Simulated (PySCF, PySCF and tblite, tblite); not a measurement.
# C5H8F2: a path driven as ring inversion, and NMR exchange

How fast is ring inversion in C5H8F2 (`FC1(F)CCCC1`), and when do the exchanging lines merge?

Programs: PySCF 2.14.0 with density-fitted response routines of our own, and tblite 0.8.0. All values are computed, except where a source is named. Atoms count from 0 throughout.

## (1) The starting structure

15 atoms, charge 0, multiplicity 1; geometry from: force field or distance geometry start.

Bonds of the start (Å): C1–C3 1.51, C1–C6 1.51, C1–F2 1.34, C3–C4 1.52, C3–H7 1.09, C3–H8 1.11, C4–C5 1.54, C4–H10 1.09, C4–H9 1.10, C5–C6 1.53, C5–H11 1.10, C5–H12 1.08, C6–H13 1.10, C6–H14 1.10, F0–C1 1.36.

## (2) GFN2-xTB relaxation, start minimum

What the job is given:

```
{"job": {"xc": "GFN2-xTB", "basis": "xTB", "kind": "relax"}, "charge": 0, "multiplicity": 1}
F      2.315100    -0.670600     0.577700
C      1.219100    -0.174000    -0.060100
F      1.637600     0.335000    -1.229800
C      0.514300     0.884400     0.759200
C     -0.875200     0.936600     0.147100
C     -1.103700    -0.421900    -0.534100
C      0.166900    -1.232000    -0.278600
H      1.026400     1.851000     0.729900
H      0.455300     0.566800     1.819000
H     -0.923300     1.733200    -0.608300
H     -1.644000     1.151200     0.889000
H     -1.988600    -0.931600    -0.135100
H     -1.257300    -0.280400    -1.597800
H      0.407200    -1.890400    -1.121300
H      0.045900    -1.849300     0.621300
```

Launch:

```bash
> OMP_NUM_THREADS=1 python ens_run.py task.json out
```

The driver reads the study from task.json and runs its stages one after another.

What it wrote:

```text
step      E/eV     max force
  0    -660.47177    0.980
  1    -660.50934    0.272
  2    -660.51491    0.226
  3    -660.51858    0.196
  4    -660.52038    0.097
  5    -660.52130    0.062
  6    -660.52181    0.079
  7    -660.52234    0.082
  8    -660.52280    0.059
  9    -660.52312    0.040
 10    -660.52334    0.044
 11    -660.52360    0.063
 12    -660.52400    0.068
 13    -660.52454    0.060
 14    -660.52510    0.054
 15    -660.52556    0.059
 16    -660.52595    0.056
 17    -660.52639    0.051
 18    -660.52682    0.042
 19    -660.52715    0.043
 20    -660.52743    0.052
 21    -660.52773    0.054
 22    -660.52808    0.046
 23    -660.52837    0.033
 24    -660.52856    0.030
 25    -660.52873    0.029
 26    -660.52895    0.044
 27    -660.52920    0.044
 28    -660.52937    0.024
 29    -660.52945    0.016
 30    -660.52948    0.014
 31    -660.52949    0.012
 32    -660.52951    0.010
 33    -660.52952    0.009
 34    -660.52953    0.009
 35    -660.52953    0.006
 36    -660.52954    0.003
 37    -660.48989    0.769
 38    -660.52139    0.368
 39    -660.53260    0.264
 40    -660.53692    0.153
 41    -660.53847    0.073
 42    -660.53932    0.066
 43    -660.54004    0.073
 44    -660.54055    0.053
 45    -660.54083    0.028
 46    -660.54097    0.033
 47    -660.54108    0.032
 48    -660.54121    0.030
 49    -660.54138    0.034
 50    -660.54159    0.048
 51    -660.54186    0.057
 52    -660.54222    0.061
 53    -660.54262    0.055
 54    -660.54299    0.052
 55    -660.54336    0.062
 56    -660.54385    0.087
 57    -660.54457    0.097
 58    -660.54555    0.090
 59    -660.54667    0.101
 60    -660.54792    0.149
 61    -660.54973    0.201
 62    -660.55318    0.230
 63    -660.55854    0.301
 64    -660.56272    0.323
 65    -660.55162    0.602
 66    -660.57337    0.151
 67    -660.57716    0.139
 68    -660.56891    0.540
 69    -660.58601    0.124
 70    -660.58896    0.122
 71    -660.59244    0.154
 72    -660.59365    0.101
 73    -660.59503    0.066
 74    -660.59617    0.072
 75    -660.59747    0.062
 76    -660.59794    0.061
 77    -660.59818    0.049
 78    -660.59840    0.043
 79    -660.59861    0.048
 80    -660.59881    0.039
 81    -660.59896    0.029
 82    -660.59909    0.027
 83    -660.59929    0.036
 84    -660.59960    0.046
 85    -660.60005    0.055
 86    -660.60059    0.065
 87    -660.60125    0.065
 88    -660.60207    0.064
 89    -660.60297    0.073
 90    -660.60380    0.072
 91    -660.60450    0.064
 92    -660.60512    0.059
 93    -660.60583    0.085
 94    -660.60656    0.055
 95    -660.60729    0.035
 96    -660.60748    0.027
 97    -660.60763    0.019
 98    -660.60770    0.018
 99    -660.60777    0.021
100    -660.60781    0.013
101    -660.60783    0.010
102    -660.60785    0.007
103    -660.60786    0.007
104    -660.60787    0.007
105    -660.60787    0.005
106    -660.60788    0.005
107    -660.60788    0.004
108    -660.60788    0.004
109    -660.60788    0.003
110    -660.60788    0.002
```

The energy fell by 0.136 eV, and the atoms moved 0.66 Å (root mean square).

## (3) Relaxed scan, ring torsion 4 driven

What the job is given:

```
{"job": {"xc": "GFN2-xTB", "basis": "xTB", "coordinate": [["t", [5, 6, 1, 3], 1.0]], "kind": "drive"}, "charge": 0, "multiplicity": 1}
F      1.829219    -0.810742     1.216769
C      1.203834    -0.268893     0.130184
F      2.206582    -0.104637    -0.782470
C      0.541639     1.069546     0.471256
C     -0.959170     0.780999     0.435094
C     -1.089848    -0.285401    -0.652217
C      0.108515    -1.199971    -0.398462
H      0.819558     1.790183    -0.298408
H      0.888633     1.435601     1.435798
H     -1.543699     1.673259     0.220564
H     -1.283959     0.374828     1.394027
H     -2.034476    -0.822876    -0.601627
H     -1.005020     0.175911    -1.637085
H      0.447660    -1.726089    -1.288886
H     -0.116253    -1.932145     0.377652
```

What it wrote:

```text
point  coordinate     E/eV
  0      6.400     -660.60557
  1      0.100     -660.60022
  2     -6.100     -660.59217
  3    -12.400     -660.58152
```

The highest point is number 3, 0.6 kcal/mol above the first.

## (4) Relaxed scan, ring torsion 2 driven

What the job is given:

```
{"job": {"xc": "GFN2-xTB", "basis": "xTB", "coordinate": [["t", [3, 4, 5, 6], 1.0]], "kind": "drive"}, "charge": 0, "multiplicity": 1}
F      1.830306    -0.813387     1.207067
C      1.203953    -0.269044     0.122264
F      2.205716    -0.103596    -0.791199
C      0.543232     1.069193     0.466670
C     -0.957701     0.781229     0.434177
C     -1.091809    -0.282958    -0.654864
C      0.107166    -1.198362    -0.406680
H      0.819223     1.790354    -0.303147
H      0.893121     1.434561     1.430403
H     -1.542330     1.674203     0.223091
H     -1.280061     0.373397     1.393143
H     -2.036353    -0.820489    -0.602557
H     -1.009731     0.180649    -1.638875
H      0.443806    -1.722004    -1.299600
H     -0.115672    -1.932710     0.367983
```

What it wrote:

```text
point  coordinate     E/eV
  0     28.000     -660.56605
  1     14.200     -660.49346
  2     -0.100     -660.45944
  3    -14.300     -660.49380
  4    -28.000     -660.56598
  5    -40.900     -660.60765
```

The highest point is number 2, 2.5 kcal/mol above the first.

## (5) Nudged elastic band, leg 1

What the job is given:

```
{"job": {"xc": "GFN2-xTB", "basis": "xTB", "kind": "neb"}, "charge": 0, "multiplicity": 1}
F      1.829219    -0.810742     1.216769
C      1.203834    -0.268893     0.130184
F      2.206582    -0.104637    -0.782470
C      0.541639     1.069546     0.471256
C     -0.959170     0.780999     0.435094
C     -1.089848    -0.285401    -0.652217
C      0.108515    -1.199971    -0.398462
H      0.819558     1.790183    -0.298408
H      0.888633     1.435601     1.435798
H     -1.543699     1.673259     0.220564
H     -1.283959     0.374828     1.394027
H     -2.034476    -0.822876    -0.601627
H     -1.005020     0.175911    -1.637085
H      0.447660    -1.726089    -1.288886
H     -0.116253    -1.932145     0.377652
```

What it wrote:

```text
image   E - E0 / eV
  0       0.0000
  1       0.0176
  2       0.0016
  3       0.0573
  4       0.1487
  5       0.0870
  6       0.0000
```

Hardware: 1 thread of Intel Xeon Platinum 8488C, shared host.

The highest point is number 4, 3.4 kcal/mol above the first.

## (6) Saddle search, leg 1

What the job is given:

```
{"job": {"xc": "GFN2-xTB", "basis": "xTB", "kind": "saddle"}, "charge": 0, "multiplicity": 1}
F      1.834408    -0.934489     1.159860
C      1.216747    -0.282031     0.129004
F      2.237733    -0.004764    -0.737382
C      0.551400     1.008960     0.602263
C     -0.937603     0.915868     0.246816
C     -1.172053    -0.424966    -0.476159
C      0.163337    -1.178561    -0.519448
H      1.041572     1.844727     0.103836
H      0.707759     1.120433     1.674798
H     -1.231610     1.747505    -0.392030
H     -1.541668     0.970620     1.151311
H     -1.925578    -1.011907     0.046762
H     -1.539131    -0.250973    -1.486889
H      0.467935    -1.406262    -1.540506
H      0.126751    -2.114160     0.037766
```

What it wrote:

```text
step      E/eV     max force
  0    -660.45923   0.0519
  1    -660.45982   0.0175
  2    -660.46025   0.0147
  3    -660.46195   0.0330
  4    -660.46758   0.1110
  5    -660.46402   0.0230
  6    -660.46790   0.0304
  7    -660.47277   0.0523
  8    -660.47863   0.0537
  9    -660.48520   0.0550
 10    -660.49220   0.0564
 11    -660.49955   0.0391
 12    -660.50918   0.0835
 13    -660.50360   0.0298
 14    -660.50907   0.0394
 15    -660.51426   0.0399
 16    -660.51900   0.0283
 17    -660.52436   0.0525
 18    -660.52801   0.0562
 19    -660.52938   0.0597
 20    -660.52953   0.0037
lowest wavenumbers (cm-1): -100.0 108.3 293.9 353.1 426.1 463.2
```

Hardware: 1 thread of Intel Xeon Platinum 8488C, shared host.

Point group Cs; 1 imaginary mode, 100i cm⁻¹, carried by C5, C4, H9, H12. Steps downhill from it reached both ends.

## (7) Shieldings, start: PBE0/pcSseg-1

What the job is given:

```
{"job": {"kind": "nmr", "xc": "PBE0", "basis": "pcSseg-1", "pop": false}, "charge": 0, "multiplicity": 1}
F      1.829219    -0.810742     1.216769
C      1.203834    -0.268893     0.130184
F      2.206582    -0.104637    -0.782470
C      0.541639     1.069546     0.471256
C     -0.959170     0.780999     0.435094
C     -1.089848    -0.285401    -0.652217
C      0.108515    -1.199971    -0.398462
H      0.819558     1.790183    -0.298408
H      0.888633     1.435601     1.435798
H     -1.543699     1.673259     0.220564
H     -1.283959     0.374828     1.394027
H     -2.034476    -0.822876    -0.601627
H     -1.005020     0.175911    -1.637085
H      0.447660    -1.726089    -1.288886
H     -0.116253    -1.932145     0.377652
```

What it wrote:

```text
coarse grid: 12568 points
cycle   1  E = -394.4342772210  dE =  8.963e-01  |g| = 7.218e-01  |ddm| = 3.296e+00
cycle   2  E = -394.3689834014  dE =  6.529e-02  |g| = 9.988e-01  |ddm| = 9.603e-01
cycle   3  E = -394.5272244103  dE = -1.582e-01  |g| = 6.802e-02  |ddm| = 5.494e-01
cycle   4  E = -394.5279756587  dE = -7.512e-04  |g| = 3.635e-02  |ddm| = 7.254e-02
cycle   5  E = -394.5282665088  dE = -2.909e-04  |g| = 3.938e-03  |ddm| = 2.917e-02
cycle   6  E = -394.5282695045  dE = -2.996e-06  |g| = 1.448e-03  |ddm| = 4.593e-03
final grid: 122224 points
cycle   7  E = -394.5839719294  dE = -4.523e-05  |g| = 8.992e-03  |ddm| = 2.986e-02
cycle   8  E = -394.5839574772  dE =  1.445e-05  |g| = 1.258e-02  |ddm| = 1.576e-02
cycle   9  E = -394.5839904696  dE = -3.299e-05  |g| = 8.545e-04  |ddm| = 8.778e-03
cycle  10  E = -394.5839905840  dE = -1.144e-07  |g| = 2.993e-04  |ddm| = 6.997e-04
cycle  11  E = -394.5839905989  dE = -1.494e-08  |g| = 4.239e-05  |ddm| = 1.976e-04
cycle  12  E = -394.5839905993  dE = -3.633e-10  |g| = 1.156e-05  |ddm| = 4.507e-05
converged SCF energy = -394.5839905993

GIAO shielding tensors (ppm)
atom      isotropic    diamagn.    paramagn.     s11        s22        s33       span
  0 F      274.480     473.314    -198.834    180.983    311.737    330.721    149.738
  1 C       46.896     242.693    -195.798     43.141     43.999     53.547     10.406
  2 F      274.496     473.307    -198.810    181.071    311.614    330.804    149.733
  3 C      144.715     249.681    -104.966    124.747    138.089    171.309     46.562
  4 C      158.318     247.667     -89.349    135.690    165.401    173.862     38.171
  5 C      158.327     247.651     -89.324    135.706    165.407    173.868     38.162
  6 C      144.706     249.656    -104.950    124.746    138.086    171.287     46.541
  7 H       29.607      30.213      -0.606     25.379     28.743     34.699      9.320
  8 H       29.356      29.451      -0.095     25.627     27.847     34.595      8.968
  9 H       29.881      29.624       0.256     25.381     26.983     37.279     11.899
 10 H       30.002      30.483      -0.480     25.817     27.871     36.319     10.502
 11 H       29.883      29.639       0.243     25.383     26.983     37.282     11.898
 12 H       30.003      30.485      -0.482     25.819     27.870     36.321     10.502
 13 H       29.357      29.473      -0.116     25.629     27.847     34.595      8.966
 14 H       29.608      30.233      -0.626     25.381     28.744     34.698      9.318
```

Run time: 15 s. Hardware: 1 thread of Intel Xeon Platinum 8488C, shared host; peak memory 0.75 GiB.

In short: HOMO -8.96 eV, LUMO 1.29 eV; dipole 2.57 D.

## (8) Shieldings, saddle of leg 1: PBE0/pcSseg-1

What the job is given:

```
{"job": {"kind": "nmr", "xc": "PBE0", "basis": "pcSseg-1", "pop": false}, "charge": 0, "multiplicity": 1}
F      2.268350    -0.741408     0.655979
C      1.218467    -0.201623    -0.026476
F      1.773660     0.294320    -1.171044
C      0.517037     0.894651     0.764420
C     -0.894547     0.950341     0.170666
C     -1.133919    -0.404059    -0.532398
C      0.141204    -1.231685    -0.339232
H      1.051052     1.839431     0.683150
H      0.502518     0.588460     1.810532
H     -0.961944     1.762240    -0.552287
H     -1.634499     1.134450     0.947402
H     -1.997991    -0.921900    -0.120116
H     -1.316646    -0.245208    -1.594364
H      0.404267    -1.820006    -1.216202
H      0.062989    -1.898004     0.519971
```

What it wrote:

```text
coarse grid: 12568 points
cycle   1  E = -394.4354320758  dE =  8.889e-01  |g| = 7.134e-01  |ddm| = 3.311e+00
cycle   2  E = -394.3737100985  dE =  6.172e-02  |g| = 9.812e-01  |ddm| = 9.627e-01
cycle   3  E = -394.5260093709  dE = -1.523e-01  |g| = 6.873e-02  |ddm| = 5.544e-01
cycle   4  E = -394.5267730127  dE = -7.636e-04  |g| = 3.569e-02  |ddm| = 7.240e-02
cycle   5  E = -394.5270504806  dE = -2.775e-04  |g| = 4.062e-03  |ddm| = 2.932e-02
cycle   6  E = -394.5270537317  dE = -3.251e-06  |g| = 1.369e-03  |ddm| = 4.765e-03
final grid: 122224 points
cycle   7  E = -394.5825983770  dE = -4.401e-05  |g| = 9.007e-03  |ddm| = 2.989e-02
cycle   8  E = -394.5825839072  dE =  1.447e-05  |g| = 1.259e-02  |ddm| = 1.602e-02
cycle   9  E = -394.5826169255  dE = -3.302e-05  |g| = 8.730e-04  |ddm| = 9.009e-03
cycle  10  E = -394.5826170446  dE = -1.190e-07  |g| = 2.899e-04  |ddm| = 7.325e-04
cycle  11  E = -394.5826170584  dE = -1.378e-08  |g| = 4.231e-05  |ddm| = 1.964e-04
cycle  12  E = -394.5826170587  dE = -3.424e-10  |g| = 1.323e-05  |ddm| = 4.481e-05
converged SCF energy = -394.5826170587

GIAO shielding tensors (ppm)
atom      isotropic    diamagn.    paramagn.     s11        s22        s33       span
  0 F      293.495     472.146    -178.651    170.934    324.815    384.736    213.802
  1 C       47.852     242.494    -194.643     35.332     53.314     54.910     19.578
  2 F      291.426     474.904    -183.477    231.279    293.663    349.337    118.058
  3 C      148.613     249.629    -101.016    125.059    145.452    175.328     50.269
  4 C      164.582     247.046     -82.464    136.796    175.371    181.578     44.783
  5 C      164.579     247.047     -82.468    136.794    175.368    181.576     44.782
  6 C      148.609     249.627    -101.018    125.058    145.451    175.317     50.259
  7 H       29.542      29.481       0.061     25.828     27.731     35.068      9.241
  8 H       29.692      30.399      -0.706     25.439     28.518     35.119      9.680
  9 H       29.733      29.947      -0.214     24.984     27.720     36.495     11.511
 10 H       29.833      29.635       0.199     25.028     27.679     36.792     11.764
 11 H       29.833      29.634       0.199     25.028     27.679     36.792     11.764
 12 H       29.733      29.947      -0.215     24.984     27.720     36.494     11.510
 13 H       29.542      29.481       0.061     25.828     27.731     35.068      9.240
 14 H       29.692      30.398      -0.706     25.439     28.518     35.119      9.680
```

It took 15 s on 1 thread of Intel Xeon Platinum 8488C, shared host; peak memory 0.82 GiB.

This run: HOMO -8.92 eV, LUMO 1.11 eV; dipole 2.51 D.

## (9) Barriers, rates and exchange

What the job is given:

```
{"job": {"smiles": "FC1(F)CCCC1", "charge": 0, "mult": 1, "motion": "ring", "what": "5-membered ring", "atoms": [1, 3, 4, 5, 6], "ring": [1, 3, 4, 5, 6], "study": "path", "level": {"kind": "nmr", "xc": "PBE0", "basis": "pcSseg-1"}, "fields": [250, 300, 500], "first": 4, "seed": 223, "kind": "path"}, "charge": 0, "multiplicity": 1}
F      1.829219    -0.810742     1.216769
C      1.203834    -0.268893     0.130184
F      2.206582    -0.104637    -0.782470
C      0.541639     1.069546     0.471256
C     -0.959170     0.780999     0.435094
C     -1.089848    -0.285401    -0.652217
C      0.108515    -1.199971    -0.398462
H      0.819558     1.790183    -0.298408
H      0.888633     1.435601     1.435798
H     -1.543699     1.673259     0.220564
H     -1.283959     0.374828     1.394027
H     -2.034476    -0.822876    -0.601627
H     -1.005020     0.175911    -1.637085
H      0.447660    -1.726089    -1.288886
H     -0.116253    -1.932145     0.377652
```

What it wrote:

```text
stationary points (kcal/mol above the start)
  n  kind          group   xTB      DFT    lowest mode
  0  minimum      C2       0.00     0.00      52.8
  1  saddle       Cs       1.81     0.88    -100.0
  2  minimum      C2       0.00     0.00      52.5

GFN2-xTB energies: T/K, barrier G, reaction G (kcal/mol), k forward, k back (1/s)
 150.00     1.82    -0.00   1.42e+10   1.41e+10
 200.00     1.87    -0.00   7.53e+10   7.51e+10
 250.00     1.94    -0.00    2.1e+11    2.1e+11
 298.15     2.02    -0.00   4.12e+11   4.11e+11
 350.00     2.11    -0.00   6.98e+11   6.96e+11
 400.00     2.22    -0.00   1.02e+12   1.02e+12
 500.00     2.45    -0.00   1.77e+12   1.76e+12

PBE0/pcSseg-1 + D3(BJ) energies: T/K, barrier G, reaction G (kcal/mol), k forward, k back (1/s)
 150.00     0.89    -0.00   3.18e+11   3.17e+11
 200.00     0.94    -0.00   7.76e+11   7.75e+11
 250.00     1.01    -0.00   1.36e+12   1.35e+12
 298.15     1.09    -0.00   1.97e+12   1.97e+12
 350.00     1.19    -0.00   2.65e+12   2.64e+12
 400.00     1.29    -0.00   3.29e+12   3.28e+12
 500.00     1.52    -0.00    4.5e+12   4.49e+12
```

Barriers by level (kcal/mol; entropies in cal/(mol K)). Zero-point and thermal terms come from xTB in every row. ΔG‡ leaves symmetry out; the rate counts equivalent paths (a factor of 2); effective ΔG‡, where given, is the barrier that would give that rate by Eyring's equation alone:

```csv
level,ΔE‡,with zero-point,ΔH‡,ΔS‡,ΔG‡ (298 K),ΔE of reaction,k at 298 K (1/s),effective ΔG‡
GFN2-xTB,1.81,1.72,1.34,-2.3,2.02,0.00,4.1e+11,1.61
PBE0/pcSseg-1 + D3(BJ),0.88,0.79,0.41,-2.3,1.09,0.00,2e+12,0.68
```

Sites that the driver pairs across this motion, and where their lines would merge (no couplings; faster rotations or exchange between molecules can average them sooner):

```
nucleus           sites: shielding (ppm)  proton frequency (MHz)  spread (Hz)  coalescence (K)  lines at 298 K
     1H   H7, H14: 29.61; H8, H13: 29.36                     250           63         below 40               1
     1H   H7, H14: 29.61; H8, H13: 29.36                     300           75         below 40               1
     1H   H7, H14: 29.61; H8, H13: 29.36                     500          125         below 40               1
     1H  H9, H11: 29.88; H10, H12: 30.00                     250           30         below 40               1
     1H  H9, H11: 29.88; H10, H12: 30.00                     300           36         below 40               1
     1H  H9, H11: 29.88; H10, H12: 30.00                     500           61         below 40               1
```

(Part 1 of 2 ends here.)
